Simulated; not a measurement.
# NbWC2: the cost of one run

Program: an electronic-structure code. Level of theory: DFT PBEsol, scalar-relativistic, plane waves, PAW. These are calculated values, not measurements.

### 1 Starting point

It takes space group Pmm2 (No. 25, orthorhombic). The conventional cell has a = 2.831 Å, b = 2.914 Å, c = 5.049 Å, α = 90.00°, β = 90.00°, γ = 90.00°. Mo (site symmetry mm2) is surrounded by 6 C at 2.20 to 2.21 Å. W (site symmetry mm2) has 6 C at 2.19 to 2.20 Å as nearest neighbours. Around C (site symmetry mm2) lie 2 W at 2.19 Å and 4 Mo at 2.20 Å. Around C (site symmetry mm2) lie 4 W at 2.20 Å and 2 Mo at 2.21 Å.

Coordinates:

```cif
data_structure
_symmetry_space_group_name_H-M 'P 1'
_symmetry_Int_Tables_number 1
_cell_length_a 2.8311
_cell_length_b 2.9137
_cell_length_c 5.0490
_cell_angle_alpha 90.000
_cell_angle_beta 90.000
_cell_angle_gamma 90.000
_cell_volume 41.65
loop_
_atom_site_label
_atom_site_type_symbol
_atom_site_fract_x
_atom_site_fract_y
_atom_site_fract_z
_atom_site_occupancy
Mo1 Mo 0.50000 0.50000 0.16603 1
W1 W 0.50000 0.00000 0.66718 1
C1 C 0.00000 0.00000 0.99870 1
C2 C 0.00000 0.50000 0.50138 1
```

The structure comes from the Materials Project (structure only).

### 2 One element swapped, cell strained: Mo → Nb, first probe

The change: Nb takes all sites of Mo, and lengths are scaled by 1.013 as a first guess of the size; strain xx, yy, zz, yz, xz, xy = +4.3, +4.3, +4.3, +0.0, +0.0, +0.0 %.

Input file input.yaml:

```yaml
crystal:
  lattice:
    - [2.9894373069, 0.0, 0.0]
    - [0.0, 3.0766887173, 0.0]
    - [0.0, 0.0, 5.3314206737]
  atoms:
    - { symbol: Nb, position: [0.5, 0.5, 0.16603008] }
    - { symbol: W, position: [0.5, 0.0, 0.66718481] }
    - { symbol: C, position: [0.0, 0.0, 0.99870382] }
    - { symbol: C, position: [0.0, 0.5, 0.50138328] }
basis:
  ecutwfc: 420
kpoints:
  mp_grid: { grid: [6, 6, 4] }
hamiltonian:
  xc: pbesol
scf:
  occupations: { method: gaussian, width: 0.1 }
output:
  forces: true
  stress: true
  eigenvalues: true
```

Started as:

```
$ dft run input.yaml --threads 1 --pin off --max-ram 1331MiB --backend cpu --events-out ev --progress --plain --runs-dir out
```

Q: Estimate wall time and peak memory on 1 thread of an Arm CPU, shared host.

About 7.9 s, with a peak of 0.35 GiB.
